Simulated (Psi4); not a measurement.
# TaCl5 (SMILES Cl[Ta](Cl)(Cl)(Cl)Cl) at TPSSh/def2-TZVP (density fitting, core potential)

What is the vertical ionisation energy of TaCl5 at TPSSh/def2-TZVP (density fitting, core potential)? 

The results are computed with Psi4 1.11.

2 further runs of the same task are left out: 1 that didn't finish, 1 set aside as unsound or not needed.

## 1. The structure to begin with

The species is TaCl5 (6 atoms), meant as a singlet with charge 0. As SMILES, `Cl[Ta](Cl)(Cl)(Cl)Cl`. The shape is that of a PBE0-D4/def2-TZVP optimisation.

Bond lengths: Cl1–Ta2 2.274 Å, Ta2–Cl3 2.320 Å, Ta2–Cl4 2.320 Å, Ta2–Cl5 2.274 Å, Ta2–Cl6 2.274 Å. Angles: Cl1–Ta2–Cl3 90.0°, Cl1–Ta2–Cl4 90.0°, Cl1–Ta2–Cl5 120.0°, Cl1–Ta2–Cl6 120.0°, Cl3–Ta2–Cl4 180.0°, Cl3–Ta2–Cl5 90.0°, Cl3–Ta2–Cl6 90.0°, Cl4–Ta2–Cl5 90.0°, Cl4–Ta2–Cl6 90.0°, Cl5–Ta2–Cl6 120.0°.

## 2. Energy and forces at TPSSh/def2-TZVP (density fitting, core potential)

Input file job.json:

```json
{
  "schema_name": "qcschema_input",
  "schema_version": 1,
  "molecule": {
    "schema_name": "qcschema_molecule",
    "schema_version": 2,
    "symbols": ["Cl", "Ta", "Cl", "Cl", "Cl", "Cl"],
    "geometry": [-1.78743525, -3.27353477, 2.13363308, -1.89e-05, 3.779e-05, 0.0, 0.16746753, -2.45613374, -3.62789621, -0.16797776, 2.45624712, 3.62783952, 4.27469277, 0.42601986, -0.09087693, -2.4867284, 2.84734484, -2.04268056],
    "molecular_charge": 0,
    "molecular_multiplicity": 1,
    "fix_symmetry": "c1",
    "fix_com": true,
    "fix_orientation": true
  },
  "driver": "gradient",
  "model": {
    "method": "tpssh",
    "basis": "def2-TZVP"
  },
  "keywords": {
    "puream": true,
    "e_convergence": 1e-09,
    "d_convergence": 1e-08,
    "scf_type": "df",
    "dft_radial_points": 99,
    "dft_spherical_points": 590,
    "scf_properties": ["QUADRUPOLE", "LOWDIN_CHARGES", "MAYER_INDICES"]
  }
}
```

On the command line:

```console
$ psi4 --qcschema job.json -n 1 --memory 2200MB
```

stdout:

```text
[...]
    !!!  WARNING: ECP capability is in beta. Please check occupations closely.  !!!
[...]
  Running in c1 symmetry.
[...]
  Nuclear repulsion =  687.025810187545972
[...]
  Multiplicity = 1
[...]
  Nalpha       = 49
  Nbeta        = 49
[...]
    Number of basis functions: 225
[...]
   @DF-RKS iter   1: -2358.28677140501577   -8.82122e-02   3.44702e-03 ADIIS/DIIS
[...]
   @DF-RKS iter  13: -2358.47939484310700   -2.00089e-11   3.84126e-09 DIIS
[...]
    Orbital Energies [Eh]
    ---------------------
    Doubly Occupied:
       1A   -101.405643     2A   -101.405632     3A   -101.405629
       4A   -101.383745     5A   -101.383740     6A     -9.408885
       7A     -9.408874     8A     -9.408870     9A     -9.387161
      10A     -9.387154    11A     -7.152488    12A     -7.152474
      13A     -7.152472    14A     -7.150174    15A     -7.150164
      16A     -7.150162    17A     -7.148978    18A     -7.148968
      19A     -7.148966    20A     -7.129856    21A     -7.129852
      22A     -7.128293    23A     -7.128292    24A     -7.128289
      25A     -7.128289    26A     -2.811857    27A     -1.563636
      28A     -1.563634    29A     -1.559833    30A     -0.836414
      31A     -0.819552    32A     -0.819543    33A     -0.807400
      34A     -0.795273    35A     -0.434385    36A     -0.417980
[...]
  @DF-RKS Final Energy: -2358.47939484310700
   => Energetics <=
    Nuclear Repulsion Energy =            687.0258101875459715
    One-Electron Energy =               -4643.5078336719607250
    Two-Electron Energy =                1731.7883935933812154
    DFT Exchange-Correlation Energy =    -133.7857649520739471
    Empirical Dispersion Energy =           0.0000000000000000
    VV10 Nonlocal Energy =                  0.0000000000000000
    Total Energy =                      -2358.4793948431070021
[...]
 Multipole Moments:
 ------------------------------------------------------------------------------------
     Multipole            Electronic (a.u.)      Nuclear  (a.u.)        Total (a.u.)
 ------------------------------------------------------------------------------------
 L = 1.  Multiply by 2.5417464519 to convert [e a0] to [Debye]
 Dipole X            :          0.0000596            0.0000754            0.0001350
 Dipole Y            :          0.0005094           -0.0004725            0.0000370
 Dipole Z            :         -0.0002975            0.0003213            0.0000238
 Magnitude           :                                                    0.0001420
 L = 2.  Multiply by 1.3450342976 to convert [e a0^2] to [Debye ang]
 Quadrupole XX       :       -534.5083369          471.0360525          -63.4722845
 Quadrupole XY       :          4.0348111           -3.9466412            0.0881699
[...]
  -Total Gradient:
     Atom            X                  Y                   Z
    ------   -----------------  -----------------  -----------------
       1        0.002097192929     0.003909162160    -0.002550930686
       2        0.000003567241     0.000008340610    -0.000001724339
       3       -0.000183108070     0.002539538112     0.003751171687
       4        0.000162009858    -0.002539520494    -0.003752490440
       5       -0.005100755668    -0.000515927743     0.000111027705
       6        0.002958399820    -0.003387447009     0.002430472418
[...]
```

The result, in JSON:

```text
{
 "driver": "gradient",
 "model": {
  "method": "tpssh",
  "basis": "def2-TZVP"
 },
 "success": true,
 "return_result": [0.002097192929174027, 0.003909162160012858, -0.0025509306857901815, 3.567240893611951e-06, 8.34061039237391e-06, -1.7243390345292303e-06, -0.00018310806951679463, 0.0025395381118875626, 0.003751171686729199, 0.00016200985772302397, -0.0025395204944813343, -0.0037524904395611347, -0.005100755667676787, -0.0005159277427110379, 0.00011102770535986045, 0.002958399820093577, -0.0033874470089195474, 0.0024304724176962833],
 "properties": {
  "calcinfo_nbasis": 225,
  "calcinfo_nmo": 225,
  "calcinfo_nalpha": 49,
  "calcinfo_nbeta": 49,
  "calcinfo_natom": 6,
  "nuclear_repulsion_energy": 687.025810187546,
  "return_energy": -2358.479394843107,
  "return_gradient": [0.002097192929174027, 0.003909162160012858, -0.0025509306857901815, 3.567240893611951e-06, 8.34061039237391e-06, -1.7243390345292303e-06, -0.00018310806951679463, 0.0025395381118875626, 0.003751171686729199, 0.00016200985772302397, -0.0025395204944813343, -0.0037524904395611347, -0.005100755667676787, -0.0005159277427110379, 0.00011102770535986045, 0.002958399820093577, -0.0033874470089195474, 0.0024304724176962833],
  "scf_one_electron_energy": -4643.507833671961,
  "scf_two_electron_energy": 1731.7883935933812,
  "scf_xc_energy": -133.78576495207395,
  "scf_dipole_moment": [0.0001349996781563334, 3.69715970789386e-05, 2.3795478573340745e-05],
  "scf_total_energy": -2358.479394843107,
  "scf_total_gradient": [0.002097192929174027, 0.003909162160012858, -0.0025509306857901815, 3.567240893611951e-06, 8.34061039237391e-06, -1.7243390345292303e-06, -0.00018310806951679463, 0.0025395381118875626, 0.003751171686729199, 0.00016200985772302397, -0.0025395204944813343, -0.0037524904395611347, -0.005100755667676787, -0.0005159277427110379, 0.00011102770535986045, 0.002958399820093577, -0.0033874470089195474, 0.0024304724176962833],
  "scf_iterations": 13
 }
}
```

Run time: 2.3 min. Hardware: 1 thread of Intel Xeon Platinum 8223CL at 3.00GHz (Skylake/Cascade Lake), shared host; peak memory 1.7 GiB.

## 3. The doublet cation, same level

Input file input.dat:

```
memory 2200 MB

molecule mol {
  1 2
  Cl    -0.945870    -1.732280     1.129070
  Ta    -0.000010     0.000020     0.000000
  Cl     0.088620    -1.299730    -1.919800
  Cl    -0.088890     1.299790     1.919770
  Cl     2.262070     0.225440    -0.048090
  Cl    -1.315920     1.506750    -1.080940
  symmetry c1
}

set basis def2-TZVP
set reference uks
set puream true
set e_convergence 1e-09
set d_convergence 1e-08
set scf_type df
set dft_radial_points 99
set dft_spherical_points 590
set maxiter 100

gradient('tpssh')
print_variables()
```

On the command line:

```console
$ psi4 -i input.dat -o output.dat -n 1
```

output.dat:

```text
[...]
    !!!  WARNING: ECP capability is in beta. Please check occupations closely.  !!!
[...]
  Running in c1 symmetry.
[...]
  Nuclear repulsion =  687.025809757522211
[...]
  Multiplicity = 2
[...]
  Nalpha       = 49
  Nbeta        = 48
[...]
    Number of basis functions: 225
[...]
   @DF-UKS iter   1: -2357.93095527164724    2.63716e-01   3.09677e-03 ADIIS/DIIS
[...]
   @DF-UKS iter  25: -2358.08646119939249   -1.63709e-11   6.27770e-09 DIIS
[...]
   @S^2 Observed:                7.566316159E-01
[...]
    Orbital Energies [Eh]
    ---------------------
    Alpha Occupied:
       1A   -101.618136     2A   -101.597417     3A   -101.597386
       4A   -101.597293     5A   -101.597285     6A     -9.619118
       7A     -9.598977     8A     -9.598946     9A     -9.598666
      10A     -9.598657    11A     -7.364258    12A     -7.361340
      13A     -7.358687    14A     -7.344979    15A     -7.344972
      16A     -7.341957    17A     -7.341927    18A     -7.341677
      19A     -7.341643    20A     -7.339947    21A     -7.339941
      22A     -7.339381    23A     -7.339353    24A     -7.337974
      25A     -7.337968    26A     -2.997447    27A     -1.749101
      28A     -1.747811    29A     -1.746879    30A     -1.034326
      31A     -1.017620    32A     -1.006336    33A     -1.004404
      34A     -1.001631    35A     -0.622761    36A     -0.610314
[...]
  @DF-UKS Final Energy: -2358.08646119939249
   => Energetics <=
    Nuclear Repulsion Energy =            687.0258097575222109
    One-Electron Energy =               -4624.2843735025116985
    Two-Electron Energy =                1712.6313455305491971
    DFT Exchange-Correlation Energy =    -133.4592429849524535
    Empirical Dispersion Energy =           0.0000000000000000
    VV10 Nonlocal Energy =                  0.0000000000000000
    Total Energy =                      -2358.0864611993929429
[...]
 Multipole Moments:
 ------------------------------------------------------------------------------------
     Multipole            Electronic (a.u.)      Nuclear  (a.u.)        Total (a.u.)
 ------------------------------------------------------------------------------------
 L = 1.  Multiply by 2.5417464519 to convert [e a0] to [Debye]
 Dipole X            :          0.2059673            0.0008354            0.2068027
 Dipole Y            :          0.0226216           -0.0018101            0.0208115
 Dipole Z            :         -0.0047419            0.0001392           -0.0046027
 Magnitude           :                                                    0.2078982
[...]
  -Total Gradient:
     Atom            X                  Y                   Z
    ------   -----------------  -----------------  -----------------
       1        0.001350689543    -0.003434904943     0.002387917561
       2        0.009743298419     0.000988573889    -0.000224675810
       3       -0.005341515321     0.003855452896     0.006553163371
       4       -0.004746380715    -0.004866279232    -0.006330302111
       5       -0.001647348004    -0.000167102881     0.000036981981
       6        0.000576754375     0.003640028890    -0.002436729515
[...]
```

Run time: 5.1 min. Hardware: 1 thread of Intel Xeon Platinum 8223CL at 3.00GHz (Skylake/Cascade Lake), shared host; peak memory 1.7 GiB.

## 4. Summary of results

At TPSSh/def2-TZVP (density fitting, core potential):

```
                                          quantity           value
                       singlet TaCl5: total energy  -2358.47939 Eh
                      singlet TaCl5: dipole moment          0.00 D
                        singlet TaCl5: HOMO energy        -8.48 eV
                        singlet TaCl5: LUMO energy        -4.08 eV
                      singlet TaCl5: HOMO–LUMO gap         4.40 eV
           singlet TaCl5: largest force on an atom      0.264 eV/Å
                      doublet cation: total energy  -2358.08646 Eh
doublet cation: HOMO energy (highest over α and β)       -13.41 eV
 doublet cation: LUMO energy (lowest over α and β)       -12.90 eV
                              doublet cation: ⟨S²⟩           0.757
          doublet cation: largest force on an atom      0.504 eV/Å
vertical ionisation energy (to the doublet cation)       10.692 eV
```

**Reading.** Removing an electron at fixed nuclei costs 10.69 eV (1032 kJ/mol). The largest force (singlet TaCl5) is 0.26 eV/Å: the shape isn't a stationary point for this species at this level. −ε(HOMO) before ionisation, 8.48 eV, is 2.21 eV below this ionisation energy.
